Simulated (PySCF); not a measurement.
# CH₅BCl₂OSi: runs on many settings, part 2 of 2

PySCF 2.14.0. Atoms count from 0. Earlier steps stand in the parts before.

## (6) Indirect couplings: PBE0/def2-TZVP

The job: settings as JSON, then the geometry in Å.

```
{"job": {"kind": "j", "xc": "PBE0", "basis": "def2-TZVP"}, "charge": 0, "multiplicity": 1}
C      1.938348     0.372660    -0.369918
O      0.544746     0.289245    -0.431014
Si    -0.484166    -0.372397     0.633733
B     -2.261799    -0.054712    -0.177192
Cl    -3.665028    -0.621666     0.646179
Cl    -2.519339     0.764324    -1.658273
H      2.376846    -0.599962    -0.140897
H      2.299521     0.716080    -1.339517
H      2.241949     1.081990     0.402220
H     -0.316228     0.218444     1.974277
H     -0.149427    -1.791335     0.853604
```

Method: PBE0/def2-TZVP indirect spin-spin coupling, non-relativistic, gas phase.

Output:

```text
coarse grid: 11232 points
cycle   1  E = -1350.5981013895  dE =  7.011e-01  |g| = 6.748e-01  |ddm| = 2.572e+00
cycle   2  E = -1350.4349652086  dE =  1.631e-01  |g| = 1.145e+00  |ddm| = 1.199e+00
cycle   3  E = -1350.6810599602  dE = -2.461e-01  |g| = 7.446e-02  |ddm| = 8.430e-01
cycle   4  E = -1350.6820043660  dE = -9.444e-04  |g| = 3.122e-02  |ddm| = 7.432e-02
cycle   5  E = -1350.6821797036  dE = -1.753e-04  |g| = 1.042e-02  |ddm| = 2.911e-02
cycle   6  E = -1350.6822044967  dE = -2.479e-05  |g| = 3.267e-03  |ddm| = 9.470e-03
cycle   7  E = -1350.6822073426  dE = -2.846e-06  |g| = 4.283e-04  |ddm| = 2.769e-03
final grid: 95904 points
cycle   8  E = -1350.6792421969  dE = -3.466e-05  |g| = 8.189e-03  |ddm| = 2.963e-02
cycle   9  E = -1350.6792334406  dE =  8.756e-06  |g| = 1.068e-02  |ddm| = 9.723e-03
cycle  10  E = -1350.6792537250  dE = -2.028e-05  |g| = 1.483e-03  |ddm| = 5.735e-03
cycle  11  E = -1350.6792541058  dE = -3.808e-07  |g| = 2.553e-04  |ddm| = 1.097e-03
cycle  12  E = -1350.6792541200  dE = -1.420e-08  |g| = 5.785e-05  |ddm| = 1.860e-04
cycle  13  E = -1350.6792541206  dE = -5.894e-10  |g| = 1.915e-05  |ddm| = 5.429e-05
converged SCF energy = -1350.6792541206

Indirect spin-spin couplings (Hz)
  i      j    bonds     total        FC       PSO       DSO        SD
  0 C    1 O    1     19.783    21.246    -1.335    -0.128         -
  0 C    2 Si   2      3.106     2.709     0.388     0.060    -0.052
  0 C    3 B    3      5.272     5.237     0.078    -0.070     0.026
  0 C    6 H    1    127.700   126.412     0.497     0.791         -
  0 C    7 H    1    138.593   137.420     0.419     0.754         -
  0 C    8 H    1    129.318   128.053     0.484     0.781         -
  0 C    9 H    3      0.337     0.372     0.088    -0.123         -
  0 C   10 H    3      0.333     0.368     0.089    -0.124         -
  1 O    2 Si   1    -24.920   -18.876    -6.348     0.060     0.244
  1 O    3 B    2    -15.026   -14.804    -0.123    -0.042    -0.056
  1 O    6 H    2     -1.871    -1.141    -0.828     0.097         -
  1 O    7 H    2     -9.447    -8.675    -0.829     0.058         -
  1 O    8 H    2     -2.696    -1.960    -0.825     0.089         -
  1 O    9 H    2     -3.397    -3.502    -0.059     0.164         -
  1 O   10 H    2     -3.626    -3.745    -0.037     0.156         -
  2 Si   3 B    1   -131.973  -131.013     0.377    -0.196    -1.141
  2 Si   6 H    3     -2.095    -2.167     0.017     0.061    -0.006
  2 Si   7 H    3    -10.262   -10.135    -0.391     0.391    -0.126
  2 Si   8 H    3     -0.351    -0.406    -0.044     0.130    -0.031
  2 Si   9 H    1   -152.057  -152.469     1.050    -0.368    -0.271
  2 Si  10 H    1   -152.935  -153.337     1.042    -0.369    -0.271
  3 B    6 H    4     -0.465    -0.427     0.181    -0.234     0.015
  3 B    8 H    4     -0.465    -0.424     0.164    -0.210     0.005
  3 B    9 H    2     10.893    10.842     0.006    -0.033     0.077
  3 B   10 H    2     10.586    10.542     0.010    -0.042     0.076
  6 H    7 H    2    -10.792   -10.440     2.220    -2.572         -
  6 H    8 H    2    -10.385   -10.099     2.138    -2.424         -
  6 H    9 H    4      0.210     0.333     0.369    -0.492         -
  6 H   10 H    4      0.961     0.655    -0.648     0.954         -
  7 H    8 H    2    -10.897   -10.541     2.226    -2.582         -
  7 H    9 H    4     -0.591    -0.229     1.181    -1.543         -
  7 H   10 H    4     -0.491    -0.198     1.026    -1.320         -
  8 H    9 H    4      1.007     0.782    -0.428     0.653         -
  8 H   10 H    4      0.408     0.658     0.720    -0.970         -
  9 H   10 H    2      0.033     0.594     0.614    -1.175         -
```

It took 31 s on 1 thread of Arm Neoverse V2, shared host; peak memory 0.91 GiB.

The basis is not made for couplings: without tight functions at the nuclei these values are rough.

This run: J(Si2,H9) -152.5 Hz, J(Si2,B3) -132.0 Hz, J(C0,H6) 131.9 Hz (means over like pairs).

## (7) Side by side: spin-spin couplings

Couplings (Hz), each a mean over the pairs like the one named, with basis size and wall time:

```csv
run,Si2–H9,C0–H6,Si2–B3,O1–Si2,C0–O1,O1–B3,H6–H7,functions,time
PW91/3-21G,-108.6,102.0,-87.8,-27.2,15.3,-14.6,-10.3,76,5.5 s
PBE0/def2-TZVP,-152.5,131.9,-132.0,-24.9,19.8,-15.0,-10.7,234,31 s
```

## (8) Outcome

The summary covers parts 1 to 2.

```
                                                                  quantity                                              value
                                    13C shifts against TMS (PBE0/pcSseg-1)                                           55.2 ppm
    1H shifts against TMS (PBE0/pcSseg-1, means over atoms taken as alike)                                     4.95, 3.82 ppm
                                    17O shifts against H2O (PBE0/pcSseg-1)                                          -17.0 ppm
                                   29Si shifts against TMS (PBE0/pcSseg-1)                                          -43.7 ppm
                               11B shifts against BF3·OEt2 (PBE0/pcSseg-1)                                           73.3 ppm
  35Cl shifts against HCl (PBE0/pcSseg-1, means over atoms taken as alike)                                            387 ppm
potential on the surface of density 0.002 e/bohr³, 1st and 99th percentile                                 -1.14 V and 1.22 V
                                           lowest singlet (PBE0/def2-SVPD)                        4.73 eV (262 nm), f = 0.005
                                  brightest single state of those computed                        state 5, 6.53 eV, f = 0.095
                                                            lowest triplet                                            3.89 eV
                                largest coupling of the table (PW91/3-21G)  1J(Si,H) Si2–H9, -108.6 Hz (mean over like pairs)
                                  range of J(Si2,H9), mean over like pairs                                -152.5 to -108.6 Hz
                                             property runs in this session    5, of which 1 failed and 0 gave unsound results
```

What this shows: Single values in the summary come from the first sound run of each kind (PBE0/pcSseg-1; PBE0/def2-SVPD; PW91/3-21G), which need not be the best level. At PBE0/pcSseg-1: The widest tensor belongs to Cl4, Cl5: span 764 ppm, with a paramagnetic part of -585 ppm. By nearest atom (PBE0/pcSseg-1), the HOMO sits on O1 53 %; H9, H10 about 12 % each and the LUMO on B3 58 %; Cl4, Cl5 about 13 % each. The first singlet state (HOMO−1→LUMO 0.96) lies at 4.73 eV and is weak; of the 6 states computed, the strongest absorption comes from state 5 at 6.53 eV. The lowest triplet lies 0.83 eV below the lowest singlet (triplets in Tamm-Dancoff, singlets in full TDDFT). The basis of PW91/3-21G has no polarisation functions, so its couplings are far from converged. Of the pairs tabulated at PW91/3-21G, Si2–H9 (mean over like pairs) couples most strongly (-108.6 Hz; Fermi contact -109.1 Hz). Couplings across rotatable bonds belong to this one conformer; where others are populated, the observed values are averages. The coupling Si2–H9, as a mean over pairs of its kind, runs from -152.5 Hz (PBE0/def2-TZVP) to -108.6 Hz (PW91/3-21G). Couplings from bases without tight functions are rough.
